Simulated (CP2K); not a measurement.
# C2H6CuP (Cu(PH3)(vinyl)): GFN2-xTB

What is the energy difference between two shapes of C2H6CuP (Cu(PH3)(vinyl)) at GFN2-xTB? 

The results are computed with CP2K 2026.2.

1 further run of the same task is left out (it didn't finish).

### Step 1. Starting point

C2H6CuP has 10 atoms, charge 0, and is taken as a singlet. SMILES: `C=[CH][Cu]<-[PH3]`. Geometry: a GFN2-xTB relaxation, a rough one for these elements and not checked as a minimum. This is one conformer, not always the lowest.

Bond lengths: Cu1–P2 2.226 Å, Cu1–C6 1.968 Å, C6–C7 1.332 Å, P2–H3 1.382 Å, P2–H4 1.384 Å, P2–H5 1.382 Å, C6–H8 1.101 Å, C7–H9 1.083 Å, C7–H10 1.086 Å. Some angles: P2–Cu1–C6 178.7°, Cu1–C6–C7 129.4°, Cu1–P2–H3 121.4°, Cu1–P2–H4 121.8°, Cu1–P2–H5 121.1°, Cu1–C6–H8 118.8°, C7–C6–H8 111.8°, C6–C7–H9 122.5°, C6–C7–H10 123.4°, H3–P2–H4 95.2°.

### Step 2. A single-point energy at GFN2-xTB

File run.inp:

```
&GLOBAL
  PROJECT run
  RUN_TYPE ENERGY
  PRINT_LEVEL MEDIUM
&END GLOBAL
&FORCE_EVAL
  METHOD QS
  &DFT
    CHARGE 0
    MULTIPLICITY 1
    &QS
      METHOD XTB
      EPS_DEFAULT 1.0E-10
      &XTB
        GFN_TYPE TBLITE
        &TBLITE
          METHOD GFN2
        &END TBLITE
        CHECK_ATOMIC_CHARGES F
      &END XTB
    &END QS
    &POISSON
      PERIODIC NONE
      POISSON_SOLVER ANALYTIC
    &END POISSON
    &SCF
      SCF_GUESS ATOMIC
      EPS_SCF 1.0E-07
      MAX_SCF 150
      ADDED_MOS 4
      &DIAGONALIZATION
        ALGORITHM STANDARD
      &END DIAGONALIZATION
      &MIXING
        METHOD DIRECT_P_MIXING
        ALPHA 0.4
      &END MIXING
      &SMEAR ON
        METHOD FERMI_DIRAC
        ELECTRONIC_TEMPERATURE [K] 300
      &END SMEAR
    &END SCF
    &PRINT
      &MOMENTS
        PERIODIC F
        REFERENCE COM
        MAX_MOMENT 1
      &END MOMENTS
      &MO ON
        ENERGIES T
        OCCUPATION_NUMBERS T
        NDIGITS 6
        &EACH
          QS_SCF 0
        &END EACH
        ADD_LAST NUMERIC
      &END MO
      &HIRSHFELD OFF
      &END HIRSHFELD
    &END PRINT
  &END DFT
  &SUBSYS
    &CELL
      ABC [angstrom] 17.9 19.2 22.8
      PERIODIC NONE
    &END CELL
    &COORD
      Cu     8.766795     9.135765    11.858355
      P      8.760145     9.128425    14.084465
      H      9.915425     9.355085    14.809175
      H      8.373665     8.015115    14.809235
      H      7.984575    10.021515    14.799965
      C      8.777955     9.185105     9.891185
      C      9.051905    10.200255     9.073035
      H      8.530685     8.267135     9.336065
      H      9.317715    11.184885     9.436885
      H      9.028085    10.117965     7.990765
    &END COORD
  &END SUBSYS
&END FORCE_EVAL
```

On the command line:

```bash
$ OMP_NUM_THREADS=1 cp2k.psmp run.inp > run.out
```

Standard output:

```text
CP2K| version string:                                       CP2K version 2026.2
[...]
 GLOBAL| Method name                                                        CP2K
[...]
 GLOBAL| Run type                                                         ENERGY
[...]
                             - Atoms:                                         10
[...]
                             - Spherical basis functions:                     32
[...]
 Number of electrons:                                                         30
[...]
  *** SCF run converged in    22 steps ***
[...]
  Fermi energy:                                                -0.27382358410543
[...]
 TB_DIPOLE| Moment [Debye]         -0.14454297      -0.51286103       6.00682719
 TB_DIPOLE| Derivative [a.u.]       0.00000000       0.00000000       0.00000000
[...]
 ENERGY| Total FORCE_EVAL ( QS ) energy [hartree]            -13.683637938316389
[...]
```

Wall time 0.42 s (1 thread of Arm Neoverse N1, shared host); peak memory 0.14 GiB.

### Step 3. The distorted shape

File molecule.inp:

```
&GLOBAL
    PROJECT molecule
    RUN_TYPE ENERGY
    PRINT_LEVEL MEDIUM
&END GLOBAL

&FORCE_EVAL
    METHOD Quickstep
    &DFT
        &QS
            METHOD XTB
            EPS_DEFAULT 1.0E-10
            &XTB
                GFN_TYPE TBLITE
                &TBLITE
                    METHOD GFN2
                &END TBLITE
                CHECK_ATOMIC_CHARGES F
            &END XTB
        &END QS
        &POISSON
            PERIODIC NONE
            POISSON_SOLVER ANALYTIC
        &END POISSON
        ! SCF settings
        &SCF
            SCF_GUESS ATOMIC
            EPS_SCF 1.0E-07
            MAX_SCF 150
            ADDED_MOS 4
            &DIAGONALIZATION
                ALGORITHM STANDARD
            &END DIAGONALIZATION
            &MIXING
                METHOD DIRECT_P_MIXING
                ALPHA 0.4
            &END MIXING
            &SMEAR ON
                METHOD FERMI_DIRAC
                ELECTRONIC_TEMPERATURE [K] 300
            &END SMEAR
        &END SCF
        &PRINT
            &MOMENTS
                PERIODIC F
                REFERENCE COM
                MAX_MOMENT 1
            &END MOMENTS
            &MO ON
                ENERGIES T
                OCCUPATION_NUMBERS T
                NDIGITS 6
                &EACH
                    QS_SCF 0
                &END EACH
                ADD_LAST NUMERIC
            &END MO
            &HIRSHFELD OFF
            &END HIRSHFELD
        &END PRINT
    &END DFT
    &SUBSYS
        ! box in angstrom
        &CELL
            ABC 18 19.1 22.8
            PERIODIC NONE
        &END CELL
        &COORD
            Cu     8.795086     9.025656    11.851455
            P      8.824035     9.112496    14.025258
            H      9.985063     9.261664    14.806511
            H      8.379789     8.022058    14.754382
            H      8.014937     9.903754    14.811787
            C      8.894443     9.197644     9.886855
            C      9.124417    10.048235     9.025589
            H      8.586083     8.329754     9.320892
            H      9.368798    11.077942     9.419157
            H      9.078304    10.049954     7.988213
        &END COORD
    &END SUBSYS
&END FORCE_EVAL
```

On the command line:

```bash
$ OMP_NUM_THREADS=1 cp2k.psmp -i molecule.inp > molecule.out 2>&1
```

Standard output:

```text
CP2K| version string:                                       CP2K version 2026.2
[...]
 GLOBAL| Method name                                                        CP2K
[...]
 GLOBAL| Run type                                                         ENERGY
[...]
                             - Atoms:                                         10
[...]
                             - Spherical basis functions:                     32
[...]
 Number of electrons:                                                         30
[...]
  *** SCF run converged in    21 steps ***
[...]
  Fermi energy:                                                -0.28106272439501
[...]
 TB_DIPOLE| Moment [Debye]         -0.25145794      -0.66604787       5.68271340
 TB_DIPOLE| Derivative [a.u.]       0.00000000       0.00000000       0.00000000
[...]
 ENERGY| Total FORCE_EVAL ( QS ) energy [hartree]            -13.657524723779705
[...]
```

It took 0.44 s on 1 thread of Arm Neoverse N1, shared host; peak memory 0.14 GiB.

### Step 4. Summary of results

Level: GFN2-xTB.

```
                                                  quantity         value
                                 first shape: total energy  -13.68364 Eh
    first shape: dipole moment (from atomic charges alone)        6.03 D
                                  first shape: HOMO energy      -8.90 eV
                                  first shape: LUMO energy      -6.54 eV
                                first shape: HOMO–LUMO gap       2.35 eV
                             distorted shape: total energy  -13.65752 Eh
distorted shape: dipole moment (from atomic charges alone)        5.73 D
                              distorted shape: HOMO energy      -8.90 eV
                              distorted shape: LUMO energy      -6.75 eV
                            distorted shape: HOMO–LUMO gap       2.15 eV
                    energy change with the atoms displaced      0.711 eV
```

**Reading.** With the atoms displaced the energy rises by 0.71 eV (16.4 kcal/mol). The dipole (first shape) comes from point charges on the atoms alone, without atomic dipoles, so it is partial. The dipole (distorted shape) comes from point charges on the atoms alone, without atomic dipoles, so it is partial.
